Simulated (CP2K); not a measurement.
# AM1 run of Si5H10 (SMILES [SiH2]1[SiH2][SiH2][SiH2][SiH2]1)

Aim: the vertical ionisation energy of Si5H10 at AM1, from 2 runs. 

Program for the calculation: CP2K 2026.2.

4 further runs of the same task are left out: 4 set aside as unsound or not needed.

### 1 The molecule

Si5H10: 15 atoms, total charge 0, spin state singlet. SMILES: `[SiH2]1[SiH2][SiH2][SiH2][SiH2]1`. Geometry: relaxed at PBE0-D4/def2-TZVP. This is one conformer, not always the lowest.

Bond lengths: Si1–Si2 2.341 Å, Si2–Si3 2.341 Å, Si3–Si4 2.346 Å, Si1–Si5 2.350 Å, Si4–Si5 2.358 Å, Si1–H6 1.491 Å, Si1–H7 1.489 Å, Si2–H8 1.488 Å, Si2–H9 1.491 Å, Si3–H10 1.489 Å, Si3–H11 1.491 Å, Si4–H12 1.490 Å, Si4–H13 1.489 Å, Si5–H14 1.489 Å, Si5–H15 1.490 Å. Some angles: Si1–Si2–Si3 100.9°, Si2–Si1–Si5 103.6°, Si2–Si3–Si4 102.6°, Si3–Si4–Si5 105.3°, Si1–Si5–Si4 105.6°, Si1–Si2–H8 114.0°, Si1–Si2–H9 109.3°, Si3–Si2–H8 114.3°, Si3–Si2–H9 109.1°, Si2–Si1–H6 108.2°.

### 2 A single-point energy at AM1

mol.inp

```
&GLOBAL
   PROJECT mol
   RUN_TYPE ENERGY
   PRINT_LEVEL MEDIUM
&END GLOBAL
&FORCE_EVAL
   METHOD QUICKSTEP
   &DFT
      CHARGE 0
      MULTIPLICITY 1
      # Quickstep
      &QS
         METHOD AM1
         EPS_DEFAULT 1.0E-10
         &SE
            &COULOMB
               CUTOFF [angstrom] 50
               RC_RANGE [angstrom] 0
            &END COULOMB
            &EXCHANGE
               CUTOFF [angstrom] 50
               RC_RANGE [angstrom] 0
            &END EXCHANGE
         &END SE
      &END QS
      &POISSON
         PERIODIC NONE
         POISSON_SOLVER ANALYTIC
      &END POISSON
      &SCF
         SCF_GUESS ATOMIC
         EPS_SCF 1.0E-07
         MAX_SCF 50
         &OT ON
            MINIMIZER DIIS
            PRECONDITIONER FULL_ALL
         &END OT
         &OUTER_SCF
            EPS_SCF 1.0E-07
            MAX_SCF 8
         &END OUTER_SCF
      &END SCF
      &PRINT
         &MOMENTS
            PERIODIC F
            REFERENCE COM
            MAX_MOMENT 1
         &END MOMENTS
         &MO_CUBES
            NLUMO 1
            NHOMO -1
            WRITE_CUBE F
         &END MO_CUBES
         &HIRSHFELD OFF
         &END HIRSHFELD
      &END PRINT
   &END DFT
   # atoms, cell and kinds
   &SUBSYS
      &CELL
         ABC [angstrom] 21.1 21 22
         PERIODIC NONE
      &END CELL
      &COORD
         Si    -1.084060     1.459050     0.707660
         Si    -0.059090    -0.250640     1.935200
         Si     1.685310    -0.847370     0.493250
         Si     0.606660    -0.977730    -1.585910
         Si    -1.132210     0.611030    -1.483210
         H     -0.194180     2.654660     0.740620
         H     -2.428560     1.852980     1.210560
         H      0.385250     0.161940     3.294480
         H     -1.000910    -1.399120     2.063570
         H      2.395090    -2.100510     0.869400
         H      2.671440     0.270290     0.461680
         H      0.014450    -2.335600    -1.746080
         H      1.530020    -0.729740    -2.727130
         H     -0.952370     1.690690    -2.492650
         H     -2.436840    -0.059940    -1.741430
      &END COORD
      &TOPOLOGY
         &CENTER_COORDINATES
         &END CENTER_COORDINATES
      &END TOPOLOGY
   &END SUBSYS
&END FORCE_EVAL
```

On the command line:

```
$ OMP_NUM_THREADS=1 cp2k.psmp -i mol.inp -o mol.out
```

The program printed:

```text
CP2K| version string:                                       CP2K version 2026.2
[...]
 GLOBAL| Method name                                                        CP2K
[...]
 GLOBAL| Run type                                                         ENERGY
[...]
                             - Atoms:                                         15
[...]
                             - Spherical basis functions:                     30
[...]
 Number of electrons:                                                         30
[...]
     1 OT DIIS     0.15E+00    0.0     0.16445464       -16.5409274552 -1.65E+01
[...]
     9 OT DIIS     0.15E+00    0.0     0.00000003       -20.3488934610 -1.88E-12
  *** SCF run converged in     9 steps ***
  Core-core repulsion energy [eV]:                           1750.37586824543860
  Core Hamiltonian energy [eV]:                              -778.78709325854447
  Two-electron integral energy [eV]:                        -3050.62065202338772
  Electronic energy [eV]:                                   -2304.09741927023833
  Total energy [eV]:                                         -553.72155102479985
  Atomic reference energy [eV]:                               555.06771823127099
  Heat of formation [kcal/mol]:                                31.04335571412053
[...]
 SE_DIPOLE| Moment [Debye]         -0.02107290       0.00322311      -0.07294115
 SE_DIPOLE| Derivative [a.u.]       0.00000000       0.00000000       0.00000000
 *** WARNING in qs_scf_post_se.F:140 :: Printing of MO cube files not ***
 *** implemented for Semi-Empirical method.                           ***
 ENERGY| Total FORCE_EVAL ( QS ) energy [hartree]            -20.348893461049997
[...]
```

Run time: 3.9 s. Hardware: 1 thread of AMD EPYC (Zen 3), shared host; peak memory 0.35 GiB.

### 3 The doublet cation at the same level

gas.inp

```
&global
    project_name gas
    run_type ENERGY
    print_level MEDIUM
&end global

&force_eval
    method QUICKSTEP
    &dft
        charge 1
        multiplicity 2
        uks T
        &qs
            method AM1
            eps_default 1.0E-10
            &se
                &coulomb
                    cutoff [angstrom] 50
                    rc_range [angstrom] 0
                &end coulomb
                &exchange
                    cutoff [angstrom] 50
                    rc_range [angstrom] 0
                &end exchange
            &end se
        &end qs
        &poisson
            periodic NONE
            poisson_solver ANALYTIC
        &end poisson
        &scf
            scf_guess ATOMIC
            eps_scf 1.0E-07
            max_scf 50
            &ot
                minimizer DIIS
                preconditioner FULL_ALL
            &end ot
            &outer_scf
                eps_scf 1.0E-07
                max_scf 8
            &end outer_scf
        &end scf
        &print
            &moments
                periodic F
                reference COM
                max_moment 1
            &end moments
            &mo_cubes
                nlumo 1
                nhomo -1
                write_cube F
            &end mo_cubes
            &hirshfeld OFF
            &end hirshfeld
        &end print
    &end dft
    &subsys
        &cell
            abc 21.1 21 22
            periodic NONE
        &end cell
        &coord
            Si    -1.084060     1.459050     0.707660
            Si    -0.059090    -0.250640     1.935200
            Si     1.685310    -0.847370     0.493250
            Si     0.606660    -0.977730    -1.585910
            Si    -1.132210     0.611030    -1.483210
            H     -0.194180     2.654660     0.740620
            H     -2.428560     1.852980     1.210560
            H      0.385250     0.161940     3.294480
            H     -1.000910    -1.399120     2.063570
            H      2.395090    -2.100510     0.869400
            H      2.671440     0.270290     0.461680
            H      0.014450    -2.335600    -1.746080
            H      1.530020    -0.729740    -2.727130
            H     -0.952370     1.690690    -2.492650
            H     -2.436840    -0.059940    -1.741430
        &end coord
        &topology
            &center_coordinates
            &end center_coordinates
        &end topology
    &end subsys
&end force_eval
```

On the command line:

```
$ OMP_NUM_THREADS=1 cp2k.psmp -i gas.inp > gas.out 2>&1
```

The program printed:

```text
CP2K| version string:                                       CP2K version 2026.2
[...]
 GLOBAL| Method name                                                        CP2K
[...]
 GLOBAL| Run type                                                         ENERGY
[...]
                             - Atoms:                                         15
[...]
                             - Spherical basis functions:                     30
[...]
 Number of electrons:                                                         15
[...]
     1 OT DIIS     0.15E+00    0.2     0.08281649       -16.2978996097 -1.63E+01
[...]
    36 OT DIIS     0.15E+00    0.1     0.00000010       -19.9747992817 -3.07E-11
  *** SCF run converged in    36 steps ***
  Core-core repulsion energy [eV]:                           1750.37586824543860
  Core Hamiltonian energy [eV]:                              -757.84900333471683
  Two-electron integral energy [eV]:                        -3072.13759124742728
  Electronic energy [eV]:                                   -2293.91779895843047
  Total energy [eV]:                                         -543.54193071299210
  Atomic reference energy [eV]:                               555.06771823127099
  Heat of formation [kcal/mol]:                               265.79099542414554
[...]
 SE_DIPOLE| Moment [Debye]         -0.74368825       0.22904918      -2.77950225
 SE_DIPOLE| Derivative [a.u.]       0.00000000       0.00000000       0.00000000
 *** WARNING in qs_scf_post_se.F:140 :: Printing of MO cube files not ***
 *** implemented for Semi-Empirical method.                           ***
 ENERGY| Total FORCE_EVAL ( QS ) energy [hartree]            -19.974799281736324
[...]
```

It took 9.6 s on 1 thread of AMD EPYC (Zen 3), shared host; peak memory 0.35 GiB.

### 4 Outcome

Level: AM1.

| quantity | value |
| --- | --- |
| singlet Si5H10: total energy | -20.34889 Eh |
| singlet Si5H10: dipole moment | 0.08 D |
| singlet Si5H10: heat of formation | 31.0 kcal/mol |
| doublet cation: total energy | -19.97480 Eh |
| doublet cation: heat of formation | 265.8 kcal/mol |
| vertical ionisation energy (to the doublet cation) | 10.180 eV |

Removing an electron at fixed nuclei costs 10.18 eV (982 kJ/mol).
